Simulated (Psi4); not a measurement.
# SnH4S (SMILES [H][Sn]([H])([H])[SH]): PWPB95/def2-TZVPD (density fitting, core potential, density fitting for correlation)

Aim: the vertical singlet–triplet gap of SnH4S at PWPB95/def2-TZVPD (density fitting, core potential, density fitting for correlation), from 2 runs. 

The results are computed with Psi4 1.11.

1 further run of the same task is left out (it didn't finish).

## (1) The structure to begin with

The species is SnH4S (6 atoms), meant as a singlet with charge 0. As SMILES, `[H][Sn]([H])([H])[SH]`. The shape comes from GFN2-xTB, which is rough for such elements, and wasn't checked as a minimum.

Bond lengths: Sn1–S2 2.389 Å, S2–H3 1.324 Å, Sn1–H4 1.663 Å, Sn1–H5 1.673 Å, Sn1–H6 1.676 Å. Angles: Sn1–S2–H3 95.6°, S2–Sn1–H4 106.7°, S2–Sn1–H5 110.6°, S2–Sn1–H6 110.3°, H4–Sn1–H5 110.1°, H4–Sn1–H6 110.0°, H5–Sn1–H6 109.1°.

## (2) A single-point energy at PWPB95/def2-TZVPD (density fitting, core potential, density fitting for correlation)

The input, input.dat:

```
memory 1600 MB

molecule m {
  0 1
  Sn     0.37854994    -0.02369717    -1.03477623
  S      0.47929124     0.01632723     3.47847557
  H     -2.00201365     0.12372037     3.77584287
  H      3.36673606    -0.02573807    -2.00721040
  H     -1.12172253     2.53331015    -2.13514486
  H     -1.10084106    -2.62392252    -2.07716806
  units au
}

set {
  scf_type        df
  num_frozen_docc 9
}

E, wfn = energy("pwpb95/def2-TZVPD", return_wfn=True)
```

Run with:

```sh
$ psi4 input.dat output.dat -n 1
```

output.dat:

```text
Psi4 1.11 release

   => Loading Basis Set <=

    Name: DEF2-TZVPD
    Role: ORBITAL
    Keyword: BASIS

    !!!  WARNING: ECP capability is in beta. Please check occupations closely.  !!!

         ---------------------------------------------------------
                                   SCF
                              RKS Reference
                        1 Threads,   1525 MiB Core
         ---------------------------------------------------------

  ==> Geometry <==

    Molecular point group: c1
    Full point group: C1

    Geometry (in Bohr), charge = 0, multiplicity = 1:

       Center              X                  Y                   Z               Mass
    ------------   -----------------  -----------------  -----------------  -----------------
         SN          -0.005325696583    -0.008868322946    -0.936507247635   119.902201630000
         S            0.095415603417     0.031156077054     3.576744552365    31.972071174400
         H           -2.385889286583     0.138549217054     3.874111852365     1.007825032230
         H            2.982860423417    -0.010909222946    -1.908941417635     1.007825032230
         H           -1.505598166583     2.548138997054    -2.036875877635     1.007825032230
         H           -1.484716696583    -2.609093672946    -1.978899077635     1.007825032230

  Running in c1 symmetry.

  Rotational constants: A =      1.82933  B =      0.10855  C =      0.10737 [cm^-1]
  Rotational constants: A =  54842.07160  B =   3254.28120  C =   3218.88491 [MHz]
  Nuclear repulsion =  117.999332275862997

  Charge       = 0
  Multiplicity = 1
  Electrons    = 42
  Nalpha       = 21
  Nbeta        = 21

  ==> Algorithm <==

  SCF Algorithm Type is DF.
  DIIS enabled.
  MOM disabled.
  Fractional occupation disabled.
  Guess Type is SAD.
  Energy threshold   = 1.00e-06
  Density threshold  = 1.00e-06
  Integral threshold = 1.00e-12

  ==> Primary Basis <==

  Basis Set: DEF2-TZVPD
    Blend: DEF2-TZVPD
    Number of shells: 54
    Number of basis functions: 138
    Number of Cartesian functions: 154
    Spherical Harmonics?: true
    Max angular momentum: 3

  Core potential: DEF2-TZVPD
    Number of shells: 4
    Number of ECP primitives: 18
    Number of ECP core electrons: 28
    Max angular momentum: 3

  ==> DFT Potential <==

   => LibXC <=

    Version 7.1.2

   => Composite Functional: PWPB95 <=

    PWPB95 SOS Double Hybrid XC Functional

    Deriv               =              1
    GGA                 =           TRUE
    Meta                =           TRUE

    Exchange Hybrid     =           TRUE
    MP2 Hybrid          =           TRUE

   => Exchange Functionals <=

    0.5000   XC_GGA_X_MPW91

   => Exact (HF) Exchange <=

    0.5000               HF

   => Correlation Functionals <=

    0.7310   XC_MGGA_C_BC95

   => MP2 Correlation <=

    MP2 SCS Hybrid      =           TRUE
    MP2 OS Alpha        =       0.269000
    MP2 SS Alpha        =       0.000000

   => LibXC Density Thresholds  <==

    XC_MGGA_C_BC95:  1.00E-14
    XC_GGA_X_MPW91:  1.00E-15

   => Molecular Quadrature <=

    Radial Scheme          =       TREUTLER
    Pruning Scheme         =           NONE
    Nuclear Scheme         =       TREUTLER

    Blocking Scheme        =         OCTREE
    BS radius alpha        =              1
    Pruning alpha          =              1
    Radial Points          =             75
    Spherical Points       =            302
    Total Points           =         131690
    Total Blocks           =           1054
    Max Points             =            256
    Max Functions          =            137
    Weights Tolerance      =       1.00E-15

   => Loading Basis Set <=

    Name: (DEF2-TZVPD AUX)
    Role: JKFIT
    Keyword: DF_BASIS_SCF

  ==> Integral Setup <==

  DFHelper Memory: AOs need 0.065 GiB; user supplied 0.065 GiB.
  SCF_SUBTYPE=INCORE selected. In-core MEM_DF algorithm will be used.
  Using in-core AOs.

  ==> MemDFJK: Density-Fitted J/K Matrices <==

    J tasked:                   Yes
    K tasked:                   Yes
    wK tasked:                   No
    Memory [MiB]:                66
    Algorithm:                 Core
    Schwarz Cutoff:           1E-12
    Mask sparsity (%):       0.9032
    Fitting Condition:        1E-10

   => Auxiliary Basis Set <=

  Basis Set: (DEF2-TZVPD AUX)
    Blend: DEF2-UNIVERSAL-JKFIT
    Number of shells: 108
    Number of basis functions: 418
    Number of Cartesian functions: 544
    Spherical Harmonics?: true
    Max angular momentum: 5

  Cached 50.0% of DFT collocation blocks in 0.547 [GiB].

  Minimum eigenvalue in the overlap matrix is 4.0594292218E-04.
  Reciprocal condition number of the overlap matrix is 5.6202331926E-05.
    Using symmetric orthogonalization.

  ==> Pre-Iterations <==

  SCF Guess: Superposition of Atomic Densities via on-the-fly atomic UHF (no occupation information).

   -------------------------
    Irrep   Nso     Nmo
   -------------------------
     A        138     138
   -------------------------
    Total     138     138
   -------------------------

  ==> Iterations <==

                           Total Energy        Delta E     RMS |[F,P]|

   @DF-RKS iter SAD:  -613.21117568754937   -6.13211e+02   0.00000e+00
   @DF-RKS iter   1:  -614.35518726020439   -1.14401e+00   4.87425e-03 ADIIS/DIIS
   @DF-RKS iter   2:  -614.44499724150432   -8.98100e-02   4.05710e-03 ADIIS/DIIS
   @DF-RKS iter   3:  -614.55708034929592   -1.12083e-01   3.18438e-04 ADIIS/DIIS
   @DF-RKS iter   4:  -614.55757785610206   -4.97507e-04   7.68901e-05 DIIS
   @DF-RKS iter   5:  -614.55762644345577   -4.85874e-05   1.83803e-05 DIIS
   @DF-RKS iter   6:  -614.55763091626204   -4.47281e-06   5.75160e-06 DIIS
   @DF-RKS iter   7:  -614.55763134578251   -4.29520e-07   1.42180e-06 DIIS
   @DF-RKS iter   8:  -614.55763136980181   -2.40193e-08   3.90615e-07 DIIS
  Energy and wave function converged.

  ==> Post-Iterations <==

   Electrons on quadrature grid:
      Ntotal   =   42.0000114383 ; deviation = 1.144e-05

    Orbital Energies [Eh]
    ---------------------

    Doubly Occupied:

       1A    -90.023564     2A     -8.306786     3A     -6.166964
       4A     -6.165161     5A     -6.161683     6A     -5.382664
       7A     -3.673810     8A     -3.671504     9A     -3.671089
      10A     -1.150546    11A     -1.149220    12A     -1.148832
      13A     -1.143523    14A     -1.143518    15A     -0.806118
      16A     -0.585072    17A     -0.458787    18A     -0.390237
      19A     -0.384266    20A     -0.355468    21A     -0.302206

    Virtual:

      22A      0.003761    23A      0.011342    24A      0.043460
      25A      0.047999    26A      0.048780    27A      0.054640
      28A      0.056820    29A      0.070979    30A      0.085634
      31A      0.089036    32A      0.093140    33A      0.113896
      34A      0.116655    35A      0.139903    36A      0.152881
      37A      0.160765    38A      0.175980    39A      0.183835
      40A      0.189833    41A      0.212762    42A      0.222053
      43A      0.239000    44A      0.251577    45A      0.252760
      46A      0.272779    47A      0.288128    48A      0.290936
      49A      0.303737    50A      0.310791    51A      0.317620
      52A      0.341100    53A      0.345703    54A      0.357095
      55A      0.359101    56A      0.374020    57A      0.415953
      58A      0.428596    59A      0.439791    60A      0.452176
      61A      0.460955    62A      0.478927    63A      0.520322
      64A      0.527616    65A      0.557053    66A      0.561288
      67A      0.574870    68A      0.575111    69A      0.583549
      70A      0.616488    71A      0.620696    72A      0.690262
      73A      0.744214    74A      0.784731    75A      0.817955
      76A      0.889149    77A      0.891148    78A      0.936902
      79A      1.003737    80A      1.007493    81A      1.049977
      82A      1.078891    83A      1.085688    84A      1.086980
      85A      1.187174    86A      1.290923    87A      1.292819
      88A      1.334972    89A      1.347653    90A      1.353988
      91A      1.536517    92A      1.583413    93A      1.669953
      94A      1.712000    95A      1.729723    96A      1.734407
      97A      1.753501    98A      1.754757    99A      1.788050
     100A      1.791596   101A      1.816818   102A      1.879110
     103A      1.883292   104A      1.900351   105A      1.904646
     106A      1.938565   107A      1.965260   108A      2.042330
     109A      2.056000   110A      2.142071   111A      2.181248
     112A      2.296199   113A      2.321006   114A      2.410470
     115A      2.414807   116A      2.438870   117A      2.494665
     118A      2.526945   119A      2.531899   120A      2.566903
     121A      2.592170   122A      2.604477   123A      2.639075
     124A      2.829669   125A      2.971109   126A      2.983069
     127A      3.007144   128A      3.098867   129A      3.798426
     130A      9.154122   131A      9.254862   132A      9.385128
     133A     19.515338   134A     36.642186   135A     37.216917
     136A     37.247316   137A     37.259984   138A    113.683563

    Final Occupation by Irrep:
              A
    DOCC [    21 ]
    NA   [    21 ]
    NB   [    21 ]

  @DF-RKS Final Energy:  -614.55763136980181

   => Energetics <=

    Nuclear Repulsion Energy =            117.9993322758629972
    One-Electron Energy =               -1164.0419907503637660
    Two-Electron Energy =                 454.6164343999978428
    DFT Exchange-Correlation Energy =     -23.1314072952989207
    Empirical Dispersion Energy =           0.0000000000000000
    VV10 Nonlocal Energy =                  0.0000000000000000
    Total Energy =                       -614.5576313698018112

Computation Completed

Properties will be evaluated at   0.000000,   0.000000,   0.000000 [a0]

Properties computed using the SCF density matrix

 Multipole Moments:

 ------------------------------------------------------------------------------------
     Multipole            Electronic (a.u.)      Nuclear  (a.u.)        Total (a.u.)
 ------------------------------------------------------------------------------------

 L = 1.  Multiply by 2.5417464519 to convert [e a0] to [Debye]
 Dipole X            :          0.7170067           -0.9838594           -0.2668527
 Dipole Y            :         -0.3581869            0.3700794            0.0118925
 Dipole Z            :        -35.0649317           34.5741489           -0.4907829
 Magnitude           :                                                    0.5587662

 ------------------------------------------------------------------------------------

	total time  =         20 seconds =       0.33 minutes

   => Loading Basis Set <=

    Name: (DEF2-TZVPD AUX)
    Role: RIFIT
    Keyword: DF_BASIS_MP2

	 --------------------------------------------------------
	                          DF-MP2
	      2nd-Order Density-Fitted Moller-Plesset Theory
	              RMP2 Wavefunction,   1 Threads

	 --------------------------------------------------------

   => Auxiliary Basis Set <=

  Basis Set: (DEF2-TZVPD AUX)
    Blend: DEF2-TZVPD-RI
    Number of shells: 115
    Number of basis functions: 425
    Number of Cartesian functions: 554
    Spherical Harmonics?: true
    Max angular momentum: 5

	 --------------------------------------------------------
	                 NBF =   138, NAUX =   425
	 --------------------------------------------------------
	   CLASS    FOCC     OCC    AOCC    AVIR     VIR    FVIR
	   PAIRS       9      21      12     117     117       0
	 --------------------------------------------------------

	-----------------------------------------------------------
	 ==================> DF-MP2 Energies <====================
	-----------------------------------------------------------
	 Reference Energy          =    -614.5576313698018112 [Eh]
	 Singles Energy            =      -0.0000000000000000 [Eh]
	 Same-Spin Energy          =      -0.1774815544089044 [Eh]
	 Opposite-Spin Energy      =      -0.4474174444223853 [Eh]
	 Correlation Energy        =      -0.6248989988312896 [Eh]
	 Total Energy              =    -615.1825303686331381 [Eh]
	-----------------------------------------------------------
	 ================> DF-SCS-MP2 Energies <==================
	-----------------------------------------------------------
	 SCS Same-Spin Scale       =       0.0000000000000000 [-]
	 SCS Opposite-Spin Scale   =       0.2690000000000000 [-]
	 SCS Same-Spin Energy      =      -0.0000000000000000 [Eh]
	 SCS Opposite-Spin Energy  =      -0.1203552925496217 [Eh]
	 SCS Correlation Energy    =      -0.5960614514431637 [Eh]
	 SCS Total Energy          =    -615.1536928212449311 [Eh]
	-----------------------------------------------------------

    PWPB95 Energy Summary
    ---------------------
    DFT Reference Energy                  =  -614.5576313698018112
    Scaled MP2 Correlation                =    -0.1203552925496217
    @Final double-hybrid DFT total energy =  -614.6779866623514863

	total time  =          0 seconds =       0.00 minutes

    Psi4 run time: 0:00:20.57
```

Wall time 22 s (1 thread of Intel Xeon Platinum 8259CL at 2.50GHz (Skylake/Cascade Lake), shared host); peak memory 0.83 GiB.

(Part 1 of 2 ends here.)
